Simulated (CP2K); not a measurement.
# GeH3Cl (chlorogermane): PBE0/TZV2P-MOLOPT-PBE0-GTH (core potential)

Aim: the energy change on altering one bond length of GeH3Cl (chlorogermane) at PBE0/TZV2P-MOLOPT-PBE0-GTH (core potential), from 2 runs. 

The calculation is run with CP2K 2026.2.

2 further runs of the same task are left out: 1 that didn't finish, 1 set aside as unsound or not needed.

**1. The molecule**

The species is GeH3Cl (5 atoms), meant as a singlet with charge 0. As SMILES, `[Cl][GeH3]`. The coordinates come from a PBE0-D4/def2-TZVP relaxation.

Bond lengths: Cl1–Ge2 2.155 Å, Ge2–H3 1.532 Å, Ge2–H4 1.532 Å, Ge2–H5 1.532 Å. Angles: Cl1–Ge2–H3 107.1°, Cl1–Ge2–H4 107.1°, Cl1–Ge2–H5 107.1°, H3–Ge2–H4 111.7°, H3–Ge2–H5 111.7°, H4–Ge2–H5 111.7°.

**2. A single-point energy at PBE0/TZV2P-MOLOPT-PBE0-GTH (core potential)**

job.inp

```
&GLOBAL
  PROJECT_NAME job
  RUN_TYPE ENERGY
  PRINT_LEVEL MEDIUM
&END GLOBAL

&FORCE_EVAL
  METHOD QS
  &DFT
    BASIS_SET_FILE_NAME BASIS_MOLOPT_UZH
    BASIS_SET_FILE_NAME BASIS_ADMM_UZH
    POTENTIAL_FILE_NAME POTENTIAL_UZH
    CHARGE 0
    MULTIPLICITY 1
    ! Quickstep
    &QS
      METHOD GPW
      EPS_DEFAULT 1.0E-10
    &END QS
    &MGRID
      CUTOFF 400
      REL_CUTOFF 50
      NGRIDS 4
    &END MGRID
    ! no periodic images
    &POISSON
      PERIODIC NONE
      POISSON_SOLVER MULTIPOLE
    &END POISSON
    ! SCF settings
    &SCF
      SCF_GUESS ATOMIC
      EPS_SCF 1.0E-06
      MAX_SCF 150
      ADDED_MOS 3
      &DIAGONALIZATION
        ALGORITHM STANDARD
      &END DIAGONALIZATION
      &MIXING
        METHOD DIRECT_P_MIXING
        ALPHA 0.4
      &END MIXING
    &END SCF
    &XC
      &XC_FUNCTIONAL
        &PBE
          SCALE_X 0.75
          SCALE_C 1.0
        &END PBE
      &END XC_FUNCTIONAL
      ! exact exchange
      &HF
        FRACTION 0.25
        &SCREENING
          EPS_SCHWARZ 1.0E-09
          SCREEN_ON_INITIAL_P F
        &END SCREENING
        &INTERACTION_POTENTIAL
          POTENTIAL_TYPE COULOMB
        &END INTERACTION_POTENTIAL
        &MEMORY
          MAX_MEMORY 1050
        &END MEMORY
      &END HF
    &END XC
    &AUXILIARY_DENSITY_MATRIX_METHOD
      ADMM_TYPE ADMMS
      EXCH_CORRECTION_FUNC PBEX
    &END AUXILIARY_DENSITY_MATRIX_METHOD
    &PRINT
      &MOMENTS
        PERIODIC F
        REFERENCE COM
        MAX_MOMENT 1
      &END MOMENTS
      &MO ON
        ENERGIES T
        OCCUPATION_NUMBERS T
        NDIGITS 6
        &EACH
          QS_SCF 0
        &END EACH
        ADD_LAST NUMERIC
      &END MO
      &HIRSHFELD OFF
      &END HIRSHFELD
    &END PRINT
  &END DFT
  &SUBSYS
    ! vacuum box
    &CELL
      ABC [angstrom] 9.9 9.3 9.4
      PERIODIC NONE
    &END CELL
    &COORD
      UNIT bohr
      Cl    -3.5447483    -0.0474321     1.2118814
      Ge     0.3057577    -0.0262672    -0.1145174
      H      0.3031121     1.2400383    -2.7176151
      H      1.1697405    -2.7848894    -0.2656955
      H      1.8604354     1.4794666     1.8079010
    &END COORD
    &TOPOLOGY
      &CENTER_COORDINATES
      &END CENTER_COORDINATES
    &END TOPOLOGY
    &KIND Cl
      BASIS_SET ORB TZV2P-MOLOPT-PBE0-GTH-q7
      BASIS_SET AUX_FIT admm-tzp-q7
      POTENTIAL GTH-PBE0-q7
    &END KIND
    &KIND Ge
      BASIS_SET ORB TZV2P-MOLOPT-PBE0-GTH-q4
      BASIS_SET AUX_FIT admm-tzp-q4
      POTENTIAL GTH-PBE0-q4
    &END KIND
    &KIND H
      BASIS_SET ORB TZV2P-MOLOPT-PBE0-GTH-q1
      BASIS_SET AUX_FIT admm-tzp-q1
      POTENTIAL GTH-PBE0-q1
    &END KIND
  &END SUBSYS
&END FORCE_EVAL
```

On the command line:

```console
$ OMP_NUM_THREADS=1 cp2k.psmp -i job.inp -o job.out
```

What it wrote:

```text
CP2K| version string:                                       CP2K version 2026.2
[...]
 GLOBAL| Method name                                                        CP2K
[...]
 GLOBAL| Run type                                                         ENERGY
[...]
 DFT| Spin restricted Kohn-Sham (RKS) calculation                            RKS
 DFT| Multiplicity                                                             1
[...]
 DFT| Charge                                                                   0
[...]
 FUNCTIONAL| PBE:
 QS| Method:                                                                 GPW
[...]
 QS| Density cutoff [a.u.]:                                                200.0
[...]
 QS| Relative density cutoff [a.u.]:                                        25.0
[...]
                             - Atoms:                                          5
[...]
                             - Spherical basis functions:                    100
[...]
 Number of electrons:                                                         14
[...]
     1 P_Mix/Diag. 0.40E+00    2.6     0.97664907       -19.3948576182 -1.94E+01
[...]
    14 DIIS/Diag.  0.17E-06    2.0     0.00000021       -20.6976316295 -8.01E-12
  *** SCF run converged in    14 steps ***
[...]
  Overlap energy of the core charge distribution:               0.00000152676414
  Self energy of the core charge distribution:                -46.16395232853316
  Core Hamiltonian energy:                                     11.07094839633782
  Hartree energy:                                              19.50703483102179
  Exchange-correlation energy:                                 -3.94110740840328
  Hartree-Fock Exchange energy:                                -1.17055664671989
  Total energy:                                               -20.69763162953258
[...]
                     Mulliken Population Analysis
 #  Atom  Element  Kind  Atomic population                           Net charge
       1     Cl       1          7.398421                             -0.398421
       2     Ge       2          3.574836                              0.425164
       3     H        3          1.008569                             -0.008569
       4     H        3          1.008891                             -0.008891
       5     H        3          1.009283                             -0.009283
 # Total charge                             14.000000                 -0.000000
[...]
  Dipole moment [Debye]
    X=  0.1981528E+01 Y=  0.5399352E-02 Z= -0.6909069E+00  Total=      2.0985316
 ENERGY| Total FORCE_EVAL ( QS ) energy [hartree]            -20.697631629532584
[...]
```

It took 30 s on 1 thread of Arm Neoverse V1, shared host; peak memory 0.85 GiB.

**3. The distorted shape at the same level**

molecule.xyz

```xyz
5

Cl    -2.863033    -0.981253    -0.579451
Ge    -0.825433    -0.970053    -1.281351
H     -0.826833    -0.299953    -2.658851
H     -0.368233    -2.429853    -1.361351
H      0.984500     0.782900     0.956700
```

mol.inp

```
&GLOBAL
    PROJECT_NAME mol
    RUN_TYPE ENERGY
    PRINT_LEVEL MEDIUM
&END
&FORCE_EVAL
    METHOD Quickstep
    &DFT
        BASIS_SET_FILE_NAME BASIS_MOLOPT_UZH
        BASIS_SET_FILE_NAME BASIS_ADMM_UZH
        POTENTIAL_FILE_NAME POTENTIAL_UZH
        ! Quickstep
        &QS
            METHOD GPW
            EPS_DEFAULT 1.0E-10
        &END
        ! real-space grids
        &MGRID
            CUTOFF 400
            REL_CUTOFF 50
            NGRIDS 4
        &END
        ! cluster boundary conditions
        &POISSON
            PERIODIC NONE
            POISSON_SOLVER MULTIPOLE
        &END
        ! SCF settings
        &SCF
            SCF_GUESS ATOMIC
            EPS_SCF 1.0E-06
            MAX_SCF 80
            ADDED_MOS 10
            &DIAGONALIZATION
                ALGORITHM STANDARD
            &END
            &MIXING
                METHOD DIRECT_P_MIXING
                ALPHA 0.4
            &END
        &END
        ! functional
        &XC
            &XC_FUNCTIONAL
                &PBE
                    SCALE_X 0.75
                    SCALE_C 1.0
                &END
            &END
            ! exact exchange
            &HF
                FRACTION 0.25
                &SCREENING
                    EPS_SCHWARZ 1.0E-09
                &END
                &MEMORY
                    MAX_MEMORY 1050
                &END
            &END
        &END
        &AUXILIARY_DENSITY_MATRIX_METHOD
            ADMM_TYPE ADMMS
            EXCH_CORRECTION_FUNC PBEX
        &END
        &PRINT
            &MOMENTS
                PERIODIC F
                REFERENCE COM
                MAX_MOMENT 1
            &END
            &MO ON
                ENERGIES T
                OCCUPATION_NUMBERS T
                NDIGITS 6
                &EACH
                    QS_SCF 0
                &END
                ADD_LAST NUMERIC
            &END
            &HIRSHFELD OFF
            &END
        &END
    &END
    &SUBSYS
        ! vacuum box
        &CELL
            ABC 10.8 10.2 10.6
            PERIODIC NONE
        &END
        &TOPOLOGY
            COORD_FILE_NAME molecule.xyz
            COORD_FILE_FORMAT XYZ
            &CENTER_COORDINATES
            &END
        &END
        &KIND Cl
            BASIS_SET ORB TZV2P-MOLOPT-PBE0-GTH-q7
            BASIS_SET AUX_FIT admm-tzp-q7
            POTENTIAL GTH-PBE0-q7
        &END
        &KIND Ge
            BASIS_SET ORB TZV2P-MOLOPT-PBE0-GTH-q4
            BASIS_SET AUX_FIT admm-tzp-q4
            POTENTIAL GTH-PBE0-q4
        &END
        &KIND H
            BASIS_SET ORB TZV2P-MOLOPT-PBE0-GTH-q1
            BASIS_SET AUX_FIT admm-tzp-q1
            POTENTIAL GTH-PBE0-q1
        &END
    &END
&END
```

On the command line:

```console
$ OMP_NUM_THREADS=1 cp2k.psmp mol.inp > mol.out
```

What it wrote, shortened:

```text
CP2K| version string:                                       CP2K version 2026.2
[...]
 GLOBAL| Method name                                                        CP2K
[...]
 GLOBAL| Run type                                                         ENERGY
[...]
 DFT| Spin restricted Kohn-Sham (RKS) calculation                            RKS
 DFT| Multiplicity                                                             1
[...]
 DFT| Charge                                                                   0
[...]
 FUNCTIONAL| PBE:
 QS| Method:                                                                 GPW
[...]
 QS| Density cutoff [a.u.]:                                                200.0
[...]
 QS| Relative density cutoff [a.u.]:                                        25.0
[...]
                             - Atoms:                                          5
[...]
                             - Spherical basis functions:                    100
[...]
 Number of electrons:                                                         14
[...]
     1 P_Mix/Diag. 0.40E+00    3.3     1.57251990       -19.6351291245 -1.96E+01
[...]
    19 DIIS/Diag.  0.14E-06    2.7     0.00000036       -20.5338515385 -4.73E-13
  *** SCF run converged in    19 steps ***
[...]
  Overlap energy of the core charge distribution:               0.00000102158553
  Self energy of the core charge distribution:                -46.16395232853316
  Core Hamiltonian energy:                                     10.85418713973353
  Hartree energy:                                              19.71567707862382
  Exchange-correlation energy:                                 -3.82258465439880
  Hartree-Fock Exchange energy:                                -1.11717979550086
  Total energy:                                               -20.53385153848993
[...]
                     Mulliken Population Analysis
 #  Atom  Element  Kind  Atomic population                           Net charge
       1     Cl       1          7.331959                             -0.331959
       2     Ge       2          3.624846                              0.375154
       3     H        3          0.988123                              0.011877
[...]
  Dipole moment [Debye]
    X=  0.5129857E+00 Y= -0.1035031E+01 Z= -0.1873073E+01  Total=      2.2006464
 ENERGY| Total FORCE_EVAL ( QS ) energy [hartree]            -20.533851538489930
[...]
```

Wall time 53 s (1 thread of Arm Neoverse V1, shared host); peak memory 1 GiB.

**4. Results**

At PBE0/TZV2P-MOLOPT-PBE0-GTH (core potential):

| quantity | value |
| --- | --- |
| first shape: total energy | -20.69763 Eh |
| first shape: dipole moment | 2.10 D |
| first shape: HOMO energy | -8.74 eV |
| first shape: LUMO energy | -0.36 eV |
| first shape: HOMO–LUMO gap | 8.38 eV |
| distorted shape: total energy | -20.53385 Eh |
| distorted shape: dipole moment | 2.20 D |
| distorted shape: HOMO energy | -6.66 eV |
| distorted shape: LUMO energy | -4.25 eV |
| distorted shape: HOMO–LUMO gap | 2.41 eV |
| energy change with the Ge2–H5 bond stretched from 1.532 to 3.370 Å | 4.457 eV |

In words: One bond (distorted shape) is far stretched, which a spin-restricted single reference describes badly; a broken-symmetry solution may lie lower. With the Ge2–H5 bond stretched from 1.532 to 3.370 Å the energy rises by 4.46 eV (430 kJ/mol). A restricted reference can't describe the breaking bond well at this length.
